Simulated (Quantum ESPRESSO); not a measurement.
MoSe:

```xyz
2
Lattice="3.5002 0.0000 0.0000 0.0000 3.5002 0.0000 0.0000 0.0000 3.5002" Properties=species:S:1:pos:R:3 pbc="T T T"
Mo    0.0000    0.0000    0.0000
Se    1.7501    1.7501    1.7501
```

The cell was built by a generator and needn't be a form met in nature.

Base run:

| Item | Value |
| --- | --- |
| Program | Quantum ESPRESSO 7.5 |
| Functional | LDA |
| Potentials or basis | SSSP 1.3 efficiency PBE |
| Cutoff | 816 eV |
| Density cutoff | 5987 eV |
| k mesh | 8 × 8 × 8 |
| Occupations | fermi-dirac, width 0.05 eV |
| Spin | no spin polarisation |
| Hubbard terms | Mo d U = 3 eV |

Its results: band gap on the k mesh none (metal or under the smearing width); pressure -23.9 GPa.

Question: The run is repeated on the same cell with these changes: hubbard terms from Mo d U = 3 eV to Mo d U = 2 eV. What comes out?

Answer: Band gap on the k mesh none (metal or under the smearing width); pressure -32.0 GPa.

Caveats: the potentials were made for another functional, which shifts forces and pressure; U without spin polarisation on a metal has little footing; the pressure on the cell as given is tens of GPa (some runs).

Timing: of two timed runs behind this (LDA+U single point; inputs of 2 atoms), the shorter took 28 s of wall time and the longer 60 s, on one thread of Arm Neoverse V2. Launch command: `OMP_NUM_THREADS=1 pw.x -in pw.in > pw.out`. The hosts were shared, so the times are rough.
